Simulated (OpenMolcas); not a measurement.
# C6H5Cl (chlorobenzene) at 3 levels

Wanted: a comparison of 3 runs (MP2/ANO-RCC-MB, MP2/ANO-RCC-VDZ, MP2/ANO-RCC-VDZP) of C6H5Cl (chlorobenzene). 

The calculation is run with OpenMolcas 26.06.

### Step 1. The system as given

C6H5Cl has 12 atoms, charge 0, and is taken as a singlet. SMILES: `Clc1ccccc1`. The shape is that of a GFN2-xTB optimisation.

Bond lengths: Cl1–C2 1.732 Å, C2–C3 1.385 Å, C3–C4 1.384 Å, C4–C5 1.385 Å, C5–C6 1.385 Å, C2–C7 1.385 Å, C6–C7 1.384 Å, C3–H8 1.079 Å, C4–H9 1.080 Å, C5–H10 1.080 Å, C6–H11 1.080 Å, C7–H12 1.079 Å. Some angles: Cl1–C2–C3 119.5°, Cl1–C2–C7 119.5°, C3–C2–C7 121.1°, C2–C3–C4 119.2°, C3–C4–C5 120.3°, C4–C5–C6 119.9°, C5–C6–C7 120.3°, C2–C7–C6 119.2°, C2–C3–H8 120.1°, C4–C3–H8 120.7°.

### Step 2. A single-point energy at MP2/ANO-RCC-MB (DKH2) (run 1)

Input file input.xyz:

```xyz
12

Cl    -0.099080    -3.036290    -0.284690
C     -0.043170    -1.312950    -0.123200
C     -0.877000    -0.686380     0.788210
C     -0.826800     0.691340     0.912180
C      0.046690     1.432360     0.134150
C      0.875400     0.793680    -0.773080
C      0.835470    -0.583310    -0.907400
H     -1.554730    -1.270080     1.391270
H     -1.474600     1.185880     1.620670
H      0.081880     2.506610     0.234560
H      1.558240     1.367850    -1.381090
H      1.477690    -1.088710    -1.611590
```

Input file job.input:

```
* C6H5Cl MP2

&GATEWAY
  COORD=input.xyz
  BASIS=ANO-RCC-MB
  GROUP=NoSym

&SEWARD

&SCF
  PRORBITALS=1 1

&MBPT2
  FROZEN=11
```

Launch:

```console
$ export MOLCAS_MEM=1860
$ pymolcas job.input > job.log
```

The program printed:

```text
--- Start Module: gateway ---
[...]
--- Stop Module: gateway /rc=_RC_ALL_IS_WELL_ ---
[...]
      Basis functions           44
[...]
--- Start Module: scf ---
[...]
       Convergence after  11 Iterations
[...]
::    Total SCF energy                               -690.8150907758
[...]
      Total spin, S                                     0.0000000000
[...]
      Total electronic charge=   58.000000
      Total            charge=   -0.000000
[...]
      Dipole Moment (debye):
      Origin of the operator (angstrom)=   -0.0290   -0.8878   -0.0833
                   X=  6.5546E-02               Y=  2.0055E+00               Z=  1.8864E-01           Total=  2.0154E+00
      Quadrupole Moment (debye*angstrom):
[...]
--- Stop Module: scf /rc=_RC_ALL_IS_WELL_ ---
--- Start Module: mbpt2 ---
[...]
WARNING!
Default frozen orbitals as non valence orbitals is overwritten by user input.
Default values:  11
[...]
       Reference weight ( Cref**2 )         =        0.85980
::    Total MBPT2 energy                             -691.1502815116
[...]
      Total MBPT2 calculations                           0.06      0.07
--- Stop Module: mbpt2 /rc=_RC_ALL_IS_WELL_ ---
[...]
```

Wall time 6 s (1 thread of Arm Neoverse V2, shared host); peak memory 0.41 GiB.

### Step 3. The energy at MP2/ANO-RCC-VDZ (DKH2) (run 2)

input.xyz is that of step 2.

Input file job.inp:

```
&GATEWAY
Coord = input.xyz
Basis = ANO-RCC-VDZ
Group = NoSym
&SEWARD
&SCF
PrOrbitals = 1 1
&MBPT2
Frozen = 11
```

Launch:

```console
$ export MOLCAS_MEM=1860
$ pymolcas job.inp > job.log
```

The program printed:

```text
--- Start Module: gateway ---
[...]
--- Stop Module: gateway /rc=_RC_ALL_IS_WELL_ ---
[...]
      Basis functions           77
[...]
--- Start Module: scf ---
[...]
       Convergence after  12 Iterations
[...]
::    Total SCF energy                               -691.0714186892
[...]
      Total spin, S                                     0.0000000000
[...]
      Total electronic charge=   58.000000
      Total            charge=   -0.000000
[...]
      Dipole Moment (debye):
      Origin of the operator (angstrom)=   -0.0290   -0.8878   -0.0833
                   X=  7.7577E-02               Y=  2.3620E+00               Z=  2.2208E-01           Total=  2.3736E+00
      Quadrupole Moment (debye*angstrom):
[...]
--- Stop Module: scf /rc=_RC_ALL_IS_WELL_ ---
[...]
--- Start Module: mbpt2 ---
[...]
WARNING!
Default frozen orbitals as non valence orbitals is overwritten by user input.
Default values:  11
[...]
       Reference weight ( Cref**2 )         =        0.80351
::    Total MBPT2 energy                             -691.6359368026
[...]
      Total MBPT2 calculations                           0.21      0.23
--- Stop Module: mbpt2 /rc=_RC_ALL_IS_WELL_ ---
[...]
```

Wall time 9.3 s (1 thread of Arm Neoverse V2, shared host); peak memory 0.48 GiB.

### Step 4. The energy at MP2/ANO-RCC-VDZP (DKH2) (run 3)

input.xyz is that of step 3.

Input file job.inp:

```
* C6H5Cl MP2

&GATEWAY
  COORD = input.xyz
  BASIS = ANO-RCC-VDZP
  GROUP = NoSym

&SEWARD

&SCF
  PRORBITALS = 1 1

&MBPT2
  FROZEN = 11
```

Launch:

```console
$ export MOLCAS_MEM=1860
$ pymolcas job.inp > job.log
```

The program printed:

```text
--- Start Module: gateway ---
[...]
--- Stop Module: gateway /rc=_RC_ALL_IS_WELL_ ---
[...]
      Basis functions          127
[...]
--- Start Module: scf ---
[...]
       Convergence after  12 Iterations
[...]
::    Total SCF energy                               -691.2068491717
[...]
      Total spin, S                                     0.0000000000
[...]
      Total electronic charge=   58.000000
      Total            charge=   -0.000000
[...]
      Dipole Moment (debye):
      Origin of the operator (angstrom)=   -0.0290   -0.8878   -0.0833
                   X=  6.5106E-02               Y=  1.9819E+00               Z=  1.8632E-01           Total=  1.9918E+00
      Quadrupole Moment (debye*angstrom):
[...]
--- Stop Module: scf /rc=_RC_ALL_IS_WELL_ ---
[...]
--- Start Module: mbpt2 ---
[...]
WARNING!
Default frozen orbitals as non valence orbitals is overwritten by user input.
Default values:  11
[...]
       Reference weight ( Cref**2 )         =        0.73117
::    Total MBPT2 energy                             -692.1538399956
[...]
      Total MBPT2 calculations                           1.12      1.26
--- Stop Module: mbpt2 /rc=_RC_ALL_IS_WELL_ ---
[...]
```

Run time: 63 s. Hardware: 1 thread of Arm Neoverse V2, shared host; peak memory 0.88 GiB.

### Step 5. Overview of the runs

```
run                    level  energy (Eh)  dipole moment (D) of the reference  HOMO energy (eV)  LUMO energy (eV)  wall time
  1    MP2/ANO-RCC-MB (DKH2)  -691.150282                                2.02            -10.71              3.08        6 s
  2   MP2/ANO-RCC-VDZ (DKH2)  -691.635937                                2.37             -9.49              2.35      9.3 s
  3  MP2/ANO-RCC-VDZP (DKH2)  -692.153840                                1.99             -9.13              2.27       63 s
```

### Step 6. Outcome

| quantity | value |
| --- | --- |
| run 3: total energy | -692.15384 Eh |
| run 3: dipole moment (mean-field density) | 1.99 D |
| run 3: HOMO energy (Hartree–Fock orbitals) | -9.13 eV |
| run 3: LUMO energy (Hartree–Fock orbitals) | 2.27 eV |
| run 3: HOMO–LUMO gap (Hartree–Fock orbitals) | 11.41 eV |
| run 3: correlation energy (11 core orbitals frozen) | -947.0 mEh |

In run 1 the basis is minimal, so the values are rough. All runs together took 78 s, the longest 63 s.
